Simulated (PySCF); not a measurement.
**One shape, several levels: C4H4Si (SMILES C#C[SiH2]C#C)**

Wanted: a comparison of 5 runs (HF/def2-SVP, B3LYP/6-31G*, CAM-B3LYP/def2-SVP, PBE0/def2-SVP, CAM-B3LYP/def2-TZVP) of C4H4Si. Input form: a Python script.

The results are computed with PySCF 2.14.0.

## Step 1: The system as given

C4H4Si has 9 atoms, charge 0, and is taken as a singlet. As SMILES, `C#C[SiH2]C#C`. The coordinates come from a PBE0-D4/def2-TZVP relaxation.

Bond lengths: C1–C2 1.205 Å, C2–Si3 1.821 Å, Si3–C4 1.821 Å, C4–C5 1.206 Å, C1–H6 1.066 Å, Si3–H7 1.481 Å, Si3–H8 1.481 Å, C5–H9 1.066 Å. Angles: C1–C2–Si3 179.3°, C2–Si3–C4 109.7°, Si3–C4–C5 179.3°, C2–C1–H6 179.8°, C2–Si3–H7 109.3°, C2–Si3–H8 109.3°, C4–Si3–H7 109.3°, C4–Si3–H8 109.3°, C4–C5–H9 179.8°, H7–Si3–H8 109.9°.

## Step 2: Energy and gradient at HF/def2-SVP (run 1)

The input, run.py:

```python
import pyscf.grad
from pyscf import gto

mol = gto.M(
    atom=[
    ('C', (1.986100, -0.068000, 1.693000)),
    ('C', (1.245000, -0.318200, 0.775800)),
    ('Si', (0.139500, -0.713800, -0.616400)),
    ('C', (-1.252900, 0.459600, -0.648400)),
    ('C', (-2.180600, 1.228700, -0.681700)),
    ('H', (2.639600, 0.155600, 2.505100)),
    ('H', (0.896100, -0.611400, -1.885800)),
    ('H', (-0.384600, -2.089300, -0.450100)),
    ('H', (-2.999800, 1.910300, -0.708600)),
],
    max_memory=1860,
    basis='def2-svp',
    spin=0,
    verbose=4,
)

myscf = mol.RHF()
myscf.conv_tol = 1e-10
myscf.kernel()
if not myscf.converged:
    myscf = myscf.newton().run(myscf.mo_coeff, myscf.mo_occ)

e_final = myscf.e_tot
print('E(%s) = %.9f' % ('HF', e_final))
grad = myscf.Gradients().kernel()
myscf.analyze()
```

Launch:

```bash
OMP_NUM_THREADS=1 python run.py
```

Standard output:

```text
PySCF version 2.14.0

[... 90 lines left out ...]
MO #4   energy= -11.2255337678311  occ= 2
[... 17 lines left out ...]
MO #22  energy= 0.126355185481002  occ= 0
[... 17 lines left out ...]
MO #40  energy= 0.680857857372729  occ= 0
[... 17 lines left out ...]
MO #58  energy= 1.1984576383997    occ= 0
[... 17 lines left out ...]
MO #76  energy= 2.12822622884326   occ= 0
[... 17 lines left out ...]
MO #94  energy= 4.0671119605016    occ= 0
[... 106 lines left out ...]
Dipole moment(X, Y, Z, Debye): -0.09766,  0.53427,  0.46294
```

Run time: 12 s. Hardware: 1 thread of Intel Xeon at 2.70GHz, shared host; peak memory 0.19 GiB.

## Step 3: Energy and forces at B3LYP/6-31G(d) (spherical functions) (run 2)

The input, job.py:

```python
from pyscf import gto, dft

mol = gto.M(
    atom='''
C      3.753185    -0.128501     3.199306
C      2.352709    -0.601311     1.466050
Si     0.263617    -1.348887    -1.164827
C     -2.367638     0.868518    -1.225298
C     -4.120737     2.321906    -1.288226
H      4.988121     0.294041     4.733953
H      1.693384    -1.155379    -3.563646
H     -0.726789    -3.948205    -0.850566
H     -5.668800     3.609944    -1.339060
''',
    basis='6-31g*',
    unit='bohr',
    max_memory=1860,
    verbose=3,
    spin=0,
)

mf = dft.RKS(mol)
mf.xc = 'b3lyp'
mf.conv_tol = 1e-10
mf.grids.level = 5
mf.kernel()
if not mf.converged:
    mf = mf.newton().run(mf.mo_coeff, mf.mo_occ)

energy = mf.e_tot
print('E(%s) = %.9f' % ('B3LYP', energy))
grad = mf.nuc_grad_method().kernel()
dip = mf.dip_moment()
pop, q = mf.mulliken_pop()
```

Launch:

```bash
OMP_NUM_THREADS=1 python job.py
```

Standard output:

```text
converged SCF energy = -444.189888658804
[... 9 lines left out ...]
Dipole moment(X, Y, Z, Debye): -0.09230,  0.50496,  0.43756
[... 92 lines left out ...]
charge of    8H =      0.19630
```

Run time: 34 s. Hardware: 1 thread of Intel Xeon at 2.70GHz, shared host; peak memory 0.83 GiB.

## Step 4: Energy and forces at CAM-B3LYP/def2-SVP (run 3)

The input, mol.xyz:

```xyz
9

C      1.986100    -0.068000     1.693000
C      1.245000    -0.318200     0.775800
Si     0.139500    -0.713800    -0.616400
C     -1.252900     0.459600    -0.648400
C     -2.180600     1.228700    -0.681700
H      2.639600     0.155600     2.505100
H      0.896100    -0.611400    -1.885800
H     -0.384600    -2.089300    -0.450100
H     -2.999800     1.910300    -0.708600
```

The input, job.py:

```python
# C#C[SiH2]C#C
from pyscf import gto, dft

mol = gto.M(
    atom='mol.xyz',
    verbose=3,
    max_memory=1860,
    basis='def2-svp',
)

ks = dft.RKS(mol, xc='cam-b3lyp')
ks.grids.level = 5
ks.conv_tol = 1e-10
ks.kernel()
if not ks.converged:
    ks = ks.newton().run(ks.mo_coeff, ks.mo_occ)

energy = ks.e_tot
print('E = %.10f Eh' % energy)
grad = ks.nuc_grad_method().kernel()
dip = ks.dip_moment()
pop, q = ks.mulliken_pop()
```

Launch:

```bash
OMP_NUM_THREADS=1 python job.py
```

Standard output:

```text
converged SCF energy = -443.896445969093
[... 9 lines left out ...]
Dipole moment(X, Y, Z, Debye): -0.07942,  0.43448,  0.37649
[... 104 lines left out ...]
charge of    8H =      0.01711
```

Run time: 60 s. Hardware: 1 thread of Intel Xeon at 2.70GHz, shared host; peak memory 0.95 GiB.

Run 4 isn't shown in full; the table further down has it.

## Step 5: Energy and gradient at CAM-B3LYP/def2-TZVP (run 5)

The input, run.py:

```python
from pyscf import gto, dft

mol = gto.Mole()
mol.atom = '''
C    1.986100  -0.068000   1.693000
C    1.245000  -0.318200   0.775800
Si   0.139500  -0.713800  -0.616400
C   -1.252900   0.459600  -0.648400
C   -2.180600   1.228700  -0.681700
H    2.639600   0.155600   2.505100
H    0.896100  -0.611400  -1.885800
H   -0.384600  -2.089300  -0.450100
H   -2.999800   1.910300  -0.708600
'''
mol.max_memory = 1860
mol.basis = 'def2-tzvp'
mol.verbose = 4
mol.charge = 0
mol.build()

calc0 = dft.RKS(mol, xc='cam-b3lyp')
calc0.grids.level = 5
calc0.conv_tol = 1e-10
calc0.kernel()
if not calc0.converged:
    calc0 = calc0.newton().run(calc0.mo_coeff, calc0.mo_occ)

energy = calc0.e_tot
print('Final energy', energy)
grad = calc0.nuc_grad_method().kernel()
dip = calc0.dip_moment()
pop, q = calc0.mulliken_pop()
```

Launch:

```bash
OMP_NUM_THREADS=1 python run.py
```

Standard output:

```text
PySCF version 2.14.0

[... 77 lines left out ...]
converged SCF energy = -444.180942964361
Final energy -444.18094296436084
[... 12 lines left out ...]
Dipole moment(X, Y, Z, Debye): -0.08064,  0.44081,  0.38199
[... 195 lines left out ...]
charge of    8H =      0.20630
```

Run time: 5.7 min. Hardware: 1 thread of Intel Xeon at 2.70GHz, shared host; peak memory 2.7 GiB.

## Step 6: All runs side by side

| run | level | integration grid | energy (Eh) | dipole moment (D) | HOMO energy (eV) | LUMO energy (eV) | wall time |
| --- | --- | --- | --- | --- | --- | --- | --- |
| 1 | HF/def2-SVP | – | -442.414528 | 0.71 | -10.93 | 3.44 | 12 s |
| 2 | B3LYP/6-31G* (spherical functions) | 5 | -444.189889 | 0.67 | -7.66 | -0.14 | 34 s |
| 3 | CAM-B3LYP/def2-SVP | 5 | -443.896446 | 0.58 | -9.46 | 0.97 | 60 s |
| 4 | PBE0/def2-SVP | 5 | -443.665348 | 0.60 | -8.17 | -0.27 | 45 s |
| 5 | CAM-B3LYP/def2-TZVP | 5 | -444.180943 | 0.59 | -9.59 | 0.70 | 5.7 min |

## Step 7: Outcome

```
                       quantity          value
            run 5: total energy  -444.18094 Eh
           run 5: dipole moment         0.59 D
             run 5: HOMO energy       -9.59 eV
             run 5: LUMO energy        0.70 eV
           run 5: HOMO–LUMO gap       10.28 eV
run 5: largest force on an atom     0.662 eV/Å
```

In words: The dipole moment (its size) runs from 0.58 D (CAM-B3LYP/def2-SVP) to 0.71 D (HF/def2-SVP). The HOMO–LUMO gap runs from 7.52 eV (B3LYP/6-31G*) to 14.37 eV (HF/def2-SVP). The two ends differ in method and basis. Totals of different functionals can't be ranked against each other. All runs together took 8.2 min, the longest 5.7 min.
